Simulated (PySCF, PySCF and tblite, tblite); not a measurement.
# C6H10O: conformers and averaged spectra

Aim: find the conformers of C6H10O (`CC(=O)C=C(C)C`), weigh them, and average their properties.

Programs: PySCF 2.14.0 with density-fitted response routines of our own, and tblite 0.8.0. All values are computed, except where a source is named. Atoms count from 0 throughout.

## (1) The starting structure

17 atoms, charge 0, multiplicity 1; geometry from: MMFF94s geometry.

Bonds of the start (Å): C0–C1 1.52, C0–H7 1.09, C0–H8 1.09, C0–H9 1.09, C1–C3 1.49, C1–O2 1.22, C3–C4 1.34, C3–H10 1.10, C4–C5 1.51, C4–C6 1.51, C5–H11 1.09, C5–H12 1.10, C5–H13 1.09, C6–H14 1.09, C6–H15 1.09, C6–H16 1.10.

## (2) GFN2-xTB relaxation, conformer 1

Job settings and geometry (Å):

```
{"job": {"xc": "GFN2-xTB", "basis": "xTB", "kind": "relax"}, "charge": 0, "multiplicity": 1}
C      2.821700    -0.400200     0.057000
C      1.533200     0.405700     0.115300
O      1.553100     1.618900     0.004500
C      0.285300    -0.356400     0.394900
C     -0.959300    -0.002100     0.045400
C     -2.147500    -0.845600     0.425900
C     -1.308900     1.223600    -0.772600
H      3.444900    -0.003100    -0.745900
H      3.346500    -0.320600     1.012100
H      2.601600    -1.450800    -0.151700
H      0.441100    -1.288800     0.951800
H     -2.658500    -1.221300    -0.462600
H     -1.859100    -1.710200     1.042900
H     -2.847700    -0.253300     1.013200
H     -0.463000     1.651400    -1.307400
H     -2.059600     0.968300    -1.516900
H     -1.730800     1.996600    -0.115800
```

Run with:

```console
$ OMP_NUM_THREADS=1 python ens_run.py task.json out
```

One launch serves the whole session.

Standard output:

```text
step      E/eV     max force
  0    -598.10223    0.582
  1    -598.12081    0.549
  2    -598.13454    0.334
  3    -598.14499    0.239
  4    -598.14931    0.280
  5    -598.15273    0.162
  6    -598.15616    0.127
  7    -598.15789    0.113
  8    -598.15951    0.123
  9    -598.16149    0.122
 10    -598.16349    0.107
 11    -598.16508    0.089
 12    -598.16641    0.090
 13    -598.16801    0.121
 14    -598.17011    0.139
 15    -598.17208    0.108
 16    -598.17336    0.076
 17    -598.17421    0.070
 18    -598.17503    0.071
 19    -598.17607    0.087
 20    -598.17732    0.089
 21    -598.17875    0.079
 22    -598.18041    0.101
 23    -598.18224    0.112
 24    -598.18385    0.087
 25    -598.18507    0.096
 26    -598.18606    0.097
 27    -598.18713    0.101
 28    -598.18864    0.111
 29    -598.19051    0.117
 30    -598.19235    0.106
 31    -598.19392    0.080
 32    -598.19533    0.097
 33    -598.19678    0.087
 34    -598.19804    0.160
 35    -598.19775    0.263
 36    -598.19930    0.091
 37    -598.19972    0.070
 38    -598.20087    0.061
 39    -598.20149    0.074
 40    -598.20224    0.056
 41    -598.20273    0.057
 42    -598.20353    0.056
 43    -598.20445    0.075
 44    -598.20537    0.082
 45    -598.20613    0.063
 46    -598.20688    0.066
 47    -598.20763    0.064
 48    -598.20826    0.056
 49    -598.20874    0.043
 50    -598.20916    0.044
 51    -598.20961    0.046
 52    -598.21006    0.053
 53    -598.21047    0.051
 54    -598.21087    0.048
 55    -598.21137    0.081
 56    -598.21196    0.098
 57    -598.21251    0.083
 58    -598.21285    0.053
 59    -598.21295    0.058
 60    -598.21326    0.035
 61    -598.21326    0.035
 62    -598.21335    0.035
 63    -598.21354    0.033
 64    -598.21365    0.035
 65    -598.21376    0.035
 66    -598.21392    0.028
 67    -598.21406    0.035
 68    -598.21420    0.028
 69    -598.21433    0.031
 70    -598.21446    0.029
 71    -598.21458    0.029
 72    -598.21469    0.028
 73    -598.21478    0.023
 74    -598.21487    0.022
 75    -598.21496    0.020
 76    -598.21504    0.021
 77    -598.21511    0.016
 78    -598.21517    0.017
 79    -598.21521    0.016
 80    -598.21526    0.017
 81    -598.21531    0.015
 82    -598.21535    0.017
 83    -598.21540    0.015
 84    -598.21543    0.014
 85    -598.21547    0.019
 86    -598.21552    0.020
 87    -598.21559    0.023
 88    -598.21568    0.026
 89    -598.21578    0.027
 90    -598.21588    0.021
 91    -598.21597    0.025
 92    -598.21605    0.026
 93    -598.21612    0.023
 94    -598.21620    0.021
 95    -598.21628    0.021
 96    -598.21638    0.026
 97    -598.21650    0.028
 98    -598.21664    0.033
 99    -598.21677    0.031
100    -598.21690    0.027
101    -598.21702    0.028
102    -598.21711    0.021
103    -598.21718    0.018
104    -598.21724    0.017
105    -598.21729    0.015
106    -598.21732    0.012
107    -598.21734    0.012
108    -598.21736    0.011
109    -598.21738    0.009
110    -598.21740    0.010
111    -598.21741    0.010
112    -598.21743    0.010
113    -598.21745    0.009
114    -598.21747    0.007
115    -598.21747    0.005
116    -598.21748    0.005
117    -598.21748    0.005
118    -598.21748    0.005
119    -598.21749    0.005
120    -598.21749    0.006
121    -598.21750    0.006
122    -598.21751    0.007
123    -598.21752    0.012
124    -598.21754    0.018
125    -598.21758    0.023
126    -598.21764    0.023
127    -598.21771    0.020
128    -598.21777    0.015
129    -598.21780    0.014
130    -598.21782    0.021
131    -598.21784    0.016
132    -598.21787    0.016
133    -598.21789    0.023
134    -598.21791    0.011
135    -598.21793    0.010
136    -598.21796    0.014
137    -598.21799    0.016
138    -598.21803    0.015
139    -598.21806    0.015
140    -598.21810    0.021
141    -598.21815    0.028
142    -598.21821    0.036
143    -598.21833    0.031
144    -598.21848    0.030
145    -598.21862    0.021
146    -598.21868    0.021
147    -598.21874    0.021
148    -598.21876    0.040
149    -598.21883    0.016
150    -598.21887    0.012
151    -598.21897    0.012
152    -598.21901    0.013
153    -598.21903    0.013
154    -598.21905    0.012
155    -598.21906    0.015
156    -598.21908    0.014
157    -598.21910    0.015
158    -598.21913    0.015
159    -598.21918    0.017
160    -598.21922    0.016
161    -598.21926    0.027
162    -598.21928    0.027
163    -598.21934    0.015
164    -598.21936    0.012
165    -598.21939    0.015
166    -598.21942    0.015
167    -598.21945    0.015
168    -598.21951    0.020
169    -598.21949    0.043
170    -598.21958    0.014
171    -598.21961    0.012
172    -598.21965    0.036
173    -598.21970    0.012
174    -598.21972    0.011
175    -598.21974    0.036
176    -598.21979    0.012
177    -598.21982    0.012
178    -598.21989    0.014
179    -598.21992    0.011
180    -598.21994    0.013
181    -598.21998    0.010
182    -598.22001    0.012
183    -598.22004    0.014
184    -598.22006    0.012
185    -598.22009    0.012
186    -598.22011    0.015
187    -598.22015    0.016
188    -598.22024    0.018
189    -598.22032    0.019
190    -598.22040    0.022
191    -598.22048    0.027
192    -598.22054    0.043
193    -598.22067    0.023
194    -598.22082    0.024
195    -598.22090    0.022
196    -598.22099    0.025
197    -598.22108    0.023
198    -598.22116    0.023
199    -598.22120    0.017
200    -598.22122    0.020
201    -598.22126    0.023
202    -598.22130    0.021
203    -598.22135    0.019
204    -598.22138    0.015
205    -598.22141    0.012
206    -598.22143    0.009
207    -598.22145    0.008
208    -598.22146    0.009
209    -598.22147    0.008
210    -598.22148    0.006
211    -598.22148    0.005
212    -598.22148    0.003
```

Relaxing gained 0.119 eV and moved the atoms by 0.47 Å on average (rms).

## (3) DFT optimisation, start 1: PBE0-D3(BJ)/def2-SVP

Job settings and geometry (Å):

```
{"job": {"kind": "geom", "xc": "PBE0", "basis": "def2-SVP", "d3": "d3bj", "grid": 1, "maxiter": 40}, "charge": 0, "multiplicity": 1}
C      2.790584    -0.318171     0.237442
C      1.486977     0.350421    -0.145745
O      1.462458     1.424386    -0.712593
C      0.297981    -0.414245     0.228695
C     -0.881228    -0.367295    -0.412211
C     -2.042719    -1.187784     0.044866
C     -1.120420     0.491342    -1.607559
H      3.630552     0.299430    -0.068874
H      2.823405    -0.468439     1.314770
H      2.859440    -1.291438    -0.244576
H      0.406683    -1.058819     1.090396
H     -2.369006    -1.846096    -0.759883
H     -1.795337    -1.790413     0.914904
H     -2.879795    -0.535757     0.293336
H     -0.412316     0.242692    -2.396539
H     -2.135542     0.376338    -1.979057
H     -0.939057     1.536422    -1.361200
```

Standard output:

```text
step      E/eV     max force
  0     -8416.12088   0.5802
  1     -8416.18418   0.4671
  2     -8416.21659   0.7884
  3     -8416.22149   0.5031
  4     -8416.23161   0.2434
  5     -8416.21478   1.9124
  6     -8416.23758   0.1323
  7     -8416.24159   0.3577
  8     -8416.24069   0.4010
  9     -8416.24405   0.4810
 10     -8416.24540   0.1621
 11     -8416.24668   0.0798
 12     -8416.24637   0.1969
 13     -8416.24730   0.0591
 14     -8416.24749   0.0591
 15     -8416.24763   0.0489
 16     -8416.24788   0.0393
 17     -8416.24806   0.0232
```

It took 2.6 min on 1 thread of Arm Neoverse V1, shared host; peak memory 0.58 GiB.

Gain 0.127 eV; displacement 0.27 Å root mean square.

## (4) Shieldings, conformer 1: WP04/pcSseg-1 in chloroform

Job settings and geometry (Å):

```
{"job": {"xc": "WP04", "basis": "pcSseg-1", "solvent": "chloroform", "kind": "nmr", "pop": true}, "charge": 0, "multiplicity": 1}
C      2.834070    -0.245896     0.362316
C      1.558259     0.156480    -0.342592
O      1.561101     1.022995    -1.196548
C      0.341910    -0.567910     0.070606
C     -0.889902    -0.390426    -0.459756
C     -2.051177    -1.184272     0.048768
C     -1.191940     0.589489    -1.552488
H      3.664580     0.374060     0.003079
H      2.727026    -0.132442     1.452827
H      3.055131    -1.308590     0.170469
H      0.460950    -1.308746     0.867998
H     -2.502691    -1.769795    -0.770242
H     -1.771688    -1.870411     0.859751
H     -2.843393    -0.508820     0.414728
H     -0.473306     0.504472    -2.378730
H     -2.216566     0.460773    -1.929794
H     -1.079703     1.621614    -1.184220
```

Standard output:

```text
coarse grid: 13808 points
cycle   1  E = -317.0160082193  dE =  6.667e-01  |g| = 1.157e+00  |ddm| = 3.709e+00
cycle   2  E = -316.2655408286  dE =  7.505e-01  |g| = 2.171e+00  |ddm| = 3.475e+00
cycle   3  E = -317.2390726927  dE = -9.735e-01  |g| = 4.175e-01  |ddm| = 2.991e+00
cycle   4  E = -317.2775983689  dE = -3.853e-02  |g| = 9.031e-02  |ddm| = 3.885e-01
cycle   5  E = -317.2795493195  dE = -1.951e-03  |g| = 1.796e-02  |ddm| = 7.497e-02
cycle   6  E = -317.2796116017  dE = -6.228e-05  |g| = 7.341e-03  |ddm| = 1.911e-02
cycle   7  E = -317.2796241012  dE = -1.250e-05  |g| = 1.727e-03  |ddm| = 7.764e-03
cycle   8  E = -317.2796245836  dE = -4.823e-07  |g| = 9.362e-04  |ddm| = 1.817e-03
final grid: 132176 points
cycle   9  E = -317.3581035799  dE = -5.474e-05  |g| = 1.089e-02  |ddm| = 4.501e-02
cycle  10  E = -317.3580405585  dE =  6.302e-05  |g| = 2.048e-02  |ddm| = 2.310e-02
cycle  11  E = -317.3581289401  dE = -8.838e-05  |g| = 3.600e-03  |ddm| = 1.701e-02
cycle  12  E = -317.3581314960  dE = -2.556e-06  |g| = 2.868e-04  |ddm| = 2.680e-03
cycle  13  E = -317.3581314959  dE =  1.266e-10  |g| = 3.023e-04  |ddm| = 4.852e-04
cycle  14  E = -317.3581315185  dE = -2.261e-08  |g| = 4.568e-05  |ddm| = 2.426e-04
cycle  15  E = -317.3581315189  dE = -4.543e-10  |g| = 1.136e-05  |ddm| = 4.467e-05
converged SCF energy = -317.3581315189

GIAO shielding tensors (ppm)
atom      isotropic    diamagn.    paramagn.     s11        s22        s33       span
  0 C      138.627     252.344    -113.716    117.674    124.020    174.189     56.515
  1 C      -30.329     250.349    -280.678   -110.731    -67.404     87.149    197.881
  2 O     -268.161     408.766    -676.927   -809.016   -335.372    339.905   1148.921
  3 C       45.016     262.877    -217.861    -58.550     74.847    118.752    177.302
  4 C        0.235     262.214    -261.979   -109.017    -36.967    146.689    255.706
  5 C      141.646     249.525    -107.879    123.034    131.654    170.249     47.215
  6 C      146.808     249.151    -102.343    131.920    145.070    163.433     31.513
  7 H       29.793      27.801       1.993     26.755     28.721     33.904      7.148
  8 H       29.188      30.468      -1.280     26.369     28.884     32.311      5.942
  9 H       29.149      28.947       0.201     26.430     28.729     32.286      5.856
 10 H       25.562      37.522     -11.961     21.889     23.686     31.111      9.222
 11 H       29.402      28.220       1.182     26.291     27.980     33.933      7.642
 12 H       29.772      31.556      -1.784     25.863     29.098     34.355      8.492
 13 H       29.384      29.718      -0.334     26.210     28.053     33.890      7.680
 14 H       28.757      31.128      -2.372     24.770     28.614     32.887      8.117
 15 H       29.960      29.276       0.684     25.822     30.168     33.889      8.067
 16 H       29.324      31.808      -2.485     25.999     27.924     34.049      8.050
```

It took 26 s on 1 thread of Arm Neoverse V1, shared host; peak memory 1 GiB.

Key values: HOMO -8.20 eV, LUMO -3.45 eV; dipole 3.71 D.

The fields below are evaluated on a grid from the run's orbitals.

Frontier orbitals at WP04/pcSseg-1, with the share of their density that lies nearest to each atom:

```tsv
orbital	energy (eV)	lies on
HOMO	-8.20	O2 66 %; C0, C3 about 8 % each; C1 6 %
LUMO	-3.45	C1, C4 about 28 % each; O2 19 %; C3 9 %
```

ELF in a plane through or near 11 of the atoms.

Ten even steps from '0' (0.00) to '9' (1.00):
```
0000000000000000000000000000
0000000000000000000000000000
0000000000000000000000000000
0000000000000000486000000000
0000000000036402999500000000
0000000000089901999500000000
0000000110199930798420000000
0000003540089930446551000000
0000014652046365772651000000
0001466528586291585210000000
0005999658258472361000000000
0006999824343017866972000000
0002999206776114238999000000
0000261038238416328999100000
0000000058888215534894000000
0000000025664001110110000000
0000000000000000000000000000
0000000000000000000000000000
0000000000000000000000000000
0000000000000000000000000000
```
The map spans 12.5 Å across and 9.5 Å up, centred on the molecule. Atoms in the plane (x, y in Å): C0 (-2.8, 0.2), C1 (-1.5, -0.4), O2 (-1.4, -1.7), C3 (-0.3, 0.5), C4 (1.0, 0.1), C5 (2.1, 1.1), C6 (1.4, -1.4), H7 (-3.6, -0.5), H10 (-0.5, 1.5), H12 (1.7, 2.1), H15 (2.5, -1.4).

log10 of the density (e/Å³) in the same plane.

Ten even steps from '0' (-4.0) to '9' (1.6):
```
0000000000000000000000000000
0000000000000000000000000000
0000000000000001122100000000
0000000000011112333321000000
0000011111233334555432100000
0000122332345544676543210000
0001234444457755677654320000
0002345665467765679764321000
0012456776567876778765321000
0013467997777978876554310000
0013567777877677876443210000
0013567667776556776653210000
0013455557887556897754210000
0002334457887556777754210000
0000112346776556665543200000
0000001245555444544332100000
0000000023333223332210000000
0000000001111111111100000000
0000000000000000000000000000
0000000000000000000000000000
```
The map spans 12.5 Å across and 9.5 Å up, centred on the molecule. Atoms in the plane (x, y in Å): C0 (-2.8, 0.2), C1 (-1.5, -0.4), O2 (-1.4, -1.7), C3 (-0.3, 0.5), C4 (1.0, 0.1), C5 (2.1, 1.1), C6 (1.4, -1.4), H7 (-3.6, -0.5), H10 (-0.5, 1.5), H12 (1.7, 2.1), H15 (2.5, -1.4).

On the surface of density 0.002 e/bohr³ the electrostatic potential runs from -2.22 V near O2 to 1.00 V near H10.

(Part 1 of 2 ends here.)
